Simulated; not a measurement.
# Cl3H3Si2: levels of theory, part 2 of 2

Aim: for Cl3H3Si2, compare levels of theory; the runs are relaxing the atoms and phonons.

DFT PBE, Gaussian basis def2-SVP, and further levels as typed in the inputs. The steps go on from the part before.

### 9 Phonons

It takes the final geometry of step 8.

input.yaml reads:

```yaml
crystal:
  periodic: [false, false, false]
  atoms:
    - { symbol: Si, position_ang: [1.07448221, 0.0033454, 0.03093683] }
    - { symbol: Cl, position_ang: [1.84363482, -1.50354384, -1.14374377] }
    - { symbol: Cl, position_ang: [1.81951765, 1.79616867, -0.65671899] }
    - { symbol: Cl, position_ang: [1.75073482, -0.27586529, 1.95626471] }
    - { symbol: Si, position_ang: [-1.2678747, -0.00391535, -0.03647942] }
    - { symbol: H, position_ang: [-1.76870222, 1.09358373, 0.82061861] }
    - { symbol: H, position_ang: [-1.75094085, -1.30933638, 0.46598697] }
    - { symbol: H, position_ang: [-1.70085174, 0.19956306, -1.43686396] }
basis:
  gaussian: { orbitals: def2-TZVP }
hamiltonian:
  xc: b3lyp
phonons: {}
```

Started as:

```bash
> dft run input.yaml --threads 4 --pin off --max-ram 10240MiB --backend cpu --events-out ev --progress --plain --runs-dir out
```

Output, shortened:

```text
Warning: RAYON_NUM_THREADS=4 ignored (pool sized by the plan → 4); use --threads N
[...]
Functional definition: B3LYP
[...]
1443 factors; their error is unknown
[...]
mean field -53380.27317963 eV, -1961.6888569029 hartree, gradient 3.6e-5 eV, S^2 0.000000; 0 other end points of the search recorded, 0 dependent functions left out
[...]
reference -53380.27349816 eV, -1961.6888686085 hartree; 41, 41 occupied and 162, 162 virtual orbitals, 1443 factors
[...]
1443 factors; their error is unknown
mean field -53380.27311039 eV, -1961.6888543580 hartree, gradient 2.0e-6 eV, S^2 0.000000; 0 other end points of the search recorded, 0 dependent functions left out
[...]
reference -53380.27342889 eV, -1961.6888660630 hartree; 41, 41 occupied and 162, 162 virtual orbitals, 1443 factors
[...]
1443 factors; their error is unknown
[...]
reference -53380.27349236 eV, -1961.6888683951 hartree; 41, 41 occupied and 162, 162 virtual orbitals, 1443 factors
[...]
1443 factors; their error is unknown
mean field -53380.27317396 eV, -1961.6888566944 hartree, gradient 2.1e-6 eV, S^2 0.000000; 0 other end points of the search recorded, 0 dependent functions left out
[...]
reference -53380.27349252 eV, -1961.6888684010 hartree; 41, 41 occupied and 162, 162 virtual orbitals, 1443 factors
[...]
1443 factors; their error is unknown
mean field -53380.27313333 eV, -1961.6888552013 hartree, gradient 1.2e-6 eV, S^2 0.000000; 0 other end points of the search recorded, 0 dependent functions left out
[...]
reference -53380.27345192 eV, -1961.6888669090 hartree; 41, 41 occupied and 162, 162 virtual orbitals, 1443 factors
[...]
1443 factors; their error is unknown
[...]
mean field -53380.27313217 eV, -1961.6888551587 hartree, gradient 1.2e-6 eV, S^2 0.000000; 0 other end points of the search recorded, 0 dependent functions left out
[...]
```

### 10 The output, continued: b3lypTZVP-v

Output, continued, shortened:

```text
reference -53380.27345064 eV, -1961.6888668622 hartree; 41, 41 occupied and 162, 162 virtual orbitals, 1443 factors
[...]
1443 factors; their error is unknown
mean field -53380.27311159 eV, -1961.6888544023 hartree, gradient 1.4e-6 eV, S^2 0.000000; 0 other end points of the search recorded, 0 dependent functions left out
[...]
reference -53380.27343008 eV, -1961.6888661066 hartree; 41, 41 occupied and 162, 162 virtual orbitals, 1443 factors
[...]
1443 factors; their error is unknown
mean field -53380.27311646 eV, -1961.6888545811 hartree, gradient 1.2e-6 eV, S^2 0.000000; 0 other end points of the search recorded, 0 dependent functions left out
[...]
reference -53380.27343502 eV, -1961.6888662882 hartree; 41, 41 occupied and 162, 162 virtual orbitals, 1443 factors
[...]
1443 factors; their error is unknown
[...]
Atom 0 at     1.074482     0.003345     0.030937 Å, force     0.000184    -0.000015    -0.000007 eV/Å
Atom 1 at     1.843635    -1.503544    -1.143744 Å, force     0.000084    -0.000116    -0.000089 eV/Å
Atom 2 at     1.819518     1.796169    -0.656719 Å, force     0.000074     0.000155    -0.000059 eV/Å
Atom 3 at     1.750735    -0.275865     1.956265 Å, force     0.000068    -0.000023     0.000167 eV/Å
Atom 4 at    -1.267875    -0.003915    -0.036479 Å, force    -0.000918    -0.000014    -0.000035 eV/Å
Atom 5 at    -1.768702     1.093584     0.820619 Å, force     0.000181    -0.000001     0.000004 eV/Å
Atom 6 at    -1.750941    -1.309336     0.465987 Å, force     0.000164     0.000011     0.000004 eV/Å
Atom 7 at    -1.700852     0.199563    -1.436864 Å, force     0.000163     0.000002     0.000016 eV/Å
Dipole moment:    -0.342284    -0.001048    -0.009841 e Å
Vibrations: 102.08 102.09 105.57 176.60 176.60 198.55 353.75 509.19 509.22 548.21 580.71 580.75 880.74 943.95 943.96 2231.82 2249.05 2249.06 cm⁻¹, zero-point energy 0.833291 eV
```

Run time: 2.3 min. Hardware: 4 threads of Intel Xeon Platinum 8375C at 2.90GHz (Ice Lake), shared host; peak memory 0.7 GiB.

### 11 Relaxing the atoms: Hartree-Fock, Gaussian basis def2-SVP

It takes the final geometry of step 2.

input.yaml reads:

```yaml
crystal:
  periodic: [false, false, false]
  atoms:
    - { symbol: Si, position_ang: [1.08128202, 0.00338024, 0.03114325] }
    - { symbol: Cl, position_ang: [1.84400997, -1.519084, -1.15605752] }
    - { symbol: Cl, position_ang: [1.81972984, 1.81460927, -0.66399445] }
    - { symbol: Cl, position_ang: [1.75023867, -0.27874423, 1.97587332] }
    - { symbol: Si, position_ang: [-1.26042132, -0.00390093, -0.03627182] }
    - { symbol: H, position_ang: [-1.77389854, 1.10902412, 0.8327248] }
    - { symbol: H, position_ang: [-1.75586723, -1.32771189, 0.47311078] }
    - { symbol: H, position_ang: [-1.70507341, 0.20242742, -1.45652737] }
basis:
  gaussian: { orbitals: def2-SVP }
hamiltonian:
  xc: hf
relax:
  f_tol: 0.003
  max_steps: 100
output:
  orbitals: {}
```

Started as:

```bash
> dft run input.yaml --threads 4 --pin off --max-ram 10240MiB --backend cpu --events-out ev --progress --plain --runs-dir out
```

Output, shortened:

```text
Warning: RAYON_NUM_THREADS=4 ignored (pool sized by the plan → 4); use --threads N
[...]
Functional definition: HF
[...]
1033 factors; integrals over basis functions are off by at most 2.4e-4 eV
[...]
mean field -53270.23433534 eV, -1957.6450039622 hartree, gradient 1.4e-5 eV, S^2 0.000000; 0 other end points of the search recorded, 0 dependent functions left out
[...]
reference -53270.23433534 eV, -1957.6450039622 hartree; 41, 41 occupied and 64, 64 virtual orbitals, 1033 factors
relax step   1: F+E_penalty+E_count = -53270.23433534 eV  Δ(F+E_penalty+E_count) = +0.000e0 eV  max|allowed force component| = 5.413e-1 eV/Å  Δτ_max = 0.0000 Å  (27 SCF iters, accepted)
[...]
relax step   3: F+E_penalty+E_count = -53270.25925008 eV  Δ(F+E_penalty+E_count) = -1.598e-3 eV  max|allowed force component| = 2.712e-2 eV/Å  Δτ_max = 0.0113 Å  (22 SCF iters, accepted)
[...]
reference -53270.25929931 eV, -1957.6459213708 hartree; 41, 41 occupied and 64, 64 virtual orbitals, 1033 factors
Total energy: -53270.25929931 eV, -1957.6459213708 hartree
Atom 0 at     1.076926     0.003347     0.031002 Å, force    -0.001985    -0.000038    -0.000082 eV/Å
Atom 1 at     1.845529    -1.504440    -1.144405 Å, force     0.000850    -0.000540    -0.000406 eV/Å
Atom 2 at     1.821348     1.797251    -0.657099 Å, force     0.000831     0.000689    -0.000247 eV/Å
Atom 3 at     1.752524    -0.276035     1.957464 Å, force     0.000805    -0.000104     0.000753 eV/Å
Atom 4 at    -1.271548    -0.003930    -0.036587 Å, force    -0.000098    -0.000028    -0.000025 eV/Å
Atom 5 at    -1.770102     1.093735     0.820702 Å, force    -0.000085    -0.000833    -0.000663 eV/Å
Atom 6 at    -1.752387    -1.309516     0.466016 Å, force    -0.000141     0.001003    -0.000393 eV/Å
Atom 7 at    -1.702291     0.199588    -1.437092 Å, force    -0.000179    -0.000149     0.001061 eV/Å
Dipole moment:    -0.402063    -0.001228    -0.011558 e Å
```

It took 4.5 s on 4 threads of Intel Xeon Platinum 8375C at 2.90GHz (Ice Lake), shared host; peak memory 0.26 GiB.

Step by step:

| step | E - E(step 1) (eV) | largest force component (eV/Å) |
| --- | --- | --- |
| 1 | 0.0000 | 0.5413 |
| 2 | -0.0233 | 0.0775 |
| 3 | -0.0249 | 0.0271 |
| 4 | -0.0250 | 0.0020 |

Step 1 is the start.

Before: Bond lengths: Si1–Cl2 2.076 Å, Si1–Cl3 2.076 Å, Si1–Cl4 2.076 Å, Si1–Si5 2.343 Å, Si5–H6 1.502 Å, Si5–H7 1.502 Å, Si5–H8 1.502 Å. Angles: Cl2–Si1–Cl3 108.5°, Cl2–Si1–Cl4 108.5°, Cl2–Si1–Si5 110.4°, Cl3–Si1–Cl4 108.5°, Cl3–Si1–Si5 110.4°, Cl4–Si1–Si5 110.4°, Si1–Si5–H6 108.8°, Si1–Si5–H7 108.8°, Si1–Si5–H8 108.8°, H6–Si5–H7 110.1°, H6–Si5–H8 110.1°, H7–Si5–H8 110.1°.

After: Bond lengths: Si1–Cl2 2.061 Å, Si1–Cl3 2.061 Å, Si1–Cl4 2.061 Å, Si1–Si5 2.349 Å, Si5–H6 1.479 Å, Si5–H7 1.479 Å, Si5–H8 1.479 Å. Angles: Cl2–Si1–Cl3 108.2°, Cl2–Si1–Cl4 108.2°, Cl2–Si1–Si5 110.7°, Cl3–Si1–Cl4 108.2°, Cl3–Si1–Si5 110.7°, Cl4–Si1–Si5 110.7°, Si1–Si5–H6 108.5°, Si1–Si5–H7 108.5°, Si1–Si5–H8 108.5°, H6–Si5–H7 110.4°, H6–Si5–H8 110.4°, H7–Si5–H8 110.4°.

### 12 Phonons

It takes the final geometry of step 11.

input.yaml reads:

```yaml
crystal:
  periodic: [false, false, false]
  atoms:
    - { symbol: Si, position_ang: [1.07692616, 0.00334674, 0.03100222] }
    - { symbol: Cl, position_ang: [1.84552945, -1.50444046, -1.14440482] }
    - { symbol: Cl, position_ang: [1.82134805, 1.79725109, -0.65709902] }
    - { symbol: Cl, position_ang: [1.75252363, -0.27603494, 1.95746376] }
    - { symbol: Si, position_ang: [-1.27154813, -0.00392964, -0.03658745] }
    - { symbol: H, position_ang: [-1.77010151, 1.09373545, 0.82070218] }
    - { symbol: H, position_ang: [-1.75238675, -1.30951592, 0.46601616] }
    - { symbol: H, position_ang: [-1.7022909, 0.19958768, -1.43709203] }
basis:
  gaussian: { orbitals: def2-SVP }
hamiltonian:
  xc: hf
phonons: {}
```

Started as:

```bash
> dft run input.yaml --threads 4 --pin off --max-ram 10240MiB --backend cpu --events-out ev --progress --plain --runs-dir out
```

Output, shortened:

```text
Warning: RAYON_NUM_THREADS=4 ignored (pool sized by the plan → 4); use --threads N
[...]
Functional definition: HF
[...]
1033 factors; integrals over basis functions are off by at most 2.4e-4 eV
[...]
mean field -53270.25929924 eV, -1957.6459213686 hartree, gradient 1.1e-5 eV, S^2 0.000000; 0 other end points of the search recorded, 0 dependent functions left out
[...]
reference -53270.25929924 eV, -1957.6459213686 hartree; 41, 41 occupied and 64, 64 virtual orbitals, 1033 factors
[...]
1033 factors; integrals over basis functions are off by at most 2.4e-4 eV
[...]
mean field -53270.25921245 eV, -1957.6459181791 hartree, gradient 2.1e-6 eV, S^2 0.000000; 0 other end points of the search recorded, 0 dependent functions left out
[...]
reference -53270.25921245 eV, -1957.6459181791 hartree; 41, 41 occupied and 64, 64 virtual orbitals, 1033 factors
[...]
1033 factors; integrals over basis functions are off by at most 2.4e-4 eV
mean field -53270.25929268 eV, -1957.6459211275 hartree, gradient 2.0e-6 eV, S^2 0.000000; 0 other end points of the search recorded, 0 dependent functions left out
[...]
reference -53270.25929268 eV, -1957.6459211275 hartree; 41, 41 occupied and 64, 64 virtual orbitals, 1033 factors
[...]
1033 factors; integrals over basis functions are off by at most 2.4e-4 eV
mean field -53270.25924596 eV, -1957.6459194104 hartree, gradient 2.9e-6 eV, S^2 0.000000; 0 other end points of the search recorded, 0 dependent functions left out
[...]
reference -53270.25924596 eV, -1957.6459194104 hartree; 41, 41 occupied and 64, 64 virtual orbitals, 1033 factors
[...]
1033 factors; integrals over basis functions are off by at most 2.4e-4 eV
mean field -53270.25924183 eV, -1957.6459192588 hartree, gradient 1.1e-6 eV, S^2 0.000000; 0 other end points of the search recorded, 0 dependent functions left out
[...]
reference -53270.25924183 eV, -1957.6459192588 hartree; 41, 41 occupied and 64, 64 virtual orbitals, 1033 factors
```

### 13 More of the same log: hfSVP-v

The log, continued, shortened:

```text
[...]
1033 factors; integrals over basis functions are off by at most 2.4e-4 eV
[...]
mean field -53270.25922279 eV, -1957.6459185588 hartree, gradient 2.2e-6 eV, S^2 0.000000; 0 other end points of the search recorded, 0 dependent functions left out
[...]
reference -53270.25922279 eV, -1957.6459185588 hartree; 41, 41 occupied and 64, 64 virtual orbitals, 1033 factors
[...]
1033 factors; integrals over basis functions are off by at most 2.4e-4 eV
mean field -53270.25922368 eV, -1957.6459185916 hartree, gradient 1.2e-6 eV, S^2 0.000000; 0 other end points of the search recorded, 0 dependent functions left out
[...]
reference -53270.25922368 eV, -1957.6459185916 hartree; 41, 41 occupied and 64, 64 virtual orbitals, 1033 factors
[...]
1033 factors; integrals over basis functions are off by at most 2.4e-4 eV
[...]
Atom 0 at     1.076926     0.003347     0.031002 Å, force    -0.002003    -0.000038    -0.000082 eV/Å
Atom 1 at     1.845529    -1.504440    -1.144405 Å, force     0.000856    -0.000539    -0.000404 eV/Å
Atom 2 at     1.821348     1.797251    -0.657099 Å, force     0.000838     0.000687    -0.000246 eV/Å
Atom 3 at     1.752524    -0.276035     1.957464 Å, force     0.000811    -0.000104     0.000752 eV/Å
Atom 4 at    -1.271548    -0.003930    -0.036587 Å, force    -0.000100    -0.000028    -0.000025 eV/Å
Atom 5 at    -1.770102     1.093735     0.820702 Å, force    -0.000085    -0.000833    -0.000662 eV/Å
Atom 6 at    -1.752387    -1.309516     0.466016 Å, force    -0.000140     0.001003    -0.000393 eV/Å
Atom 7 at    -1.702291     0.199588    -1.437092 Å, force    -0.000178    -0.000149     0.001061 eV/Å
Dipole moment:    -0.402064    -0.001228    -0.011558 e Å
Vibrations: 108.52 108.52 119.76 191.47 191.47 212.07 383.47 558.79 558.79 595.16 633.70 633.70 969.65 1015.13 1015.14 2349.42 2349.73 2349.73 cm⁻¹, zero-point energy 0.889229 eV
```

Run time: 32 s. Hardware: 4 threads of Intel Xeon Platinum 8375C at 2.90GHz (Ice Lake), shared host; peak memory 0.26 GiB.

### 14 Summary of results

This closing draws on all 2 parts.

```
step                                  level  energy above the lowest (eV)  charge  2S+1 typed  ⟨S²⟩  dipole (D)     time
   2           PBE, Gaussian basis def2-SVP                         0.000       0           1  0.00        1.47      6 s
   3           PBE, Gaussian basis def2-SVP                         0.000       0           1  0.00        1.47     31 s
   5          PBE, Gaussian basis def2-TZVP                         0.000       0           1  0.00        1.51     10 s
   6          PBE, Gaussian basis def2-TZVP                         0.000       0           1  0.00        1.51     65 s
   8        B3LYP, Gaussian basis def2-TZVP                         0.000       0           1  0.00        1.64     18 s
   9        B3LYP, Gaussian basis def2-TZVP                         0.000       0           1  0.00        1.64  2.3 min
  11  Hartree-Fock, Gaussian basis def2-SVP                         0.000       0           1  0.00        1.93    4.5 s
  12  Hartree-Fock, Gaussian basis def2-SVP                         0.000       0           1  0.00        1.93     32 s
```

Energies compare only among runs of one formula, size, charge, level and basis; each such set counts from its lowest member.

**Reading.** The rows set the runs side by side; convergence of the settings was not tested in this session.
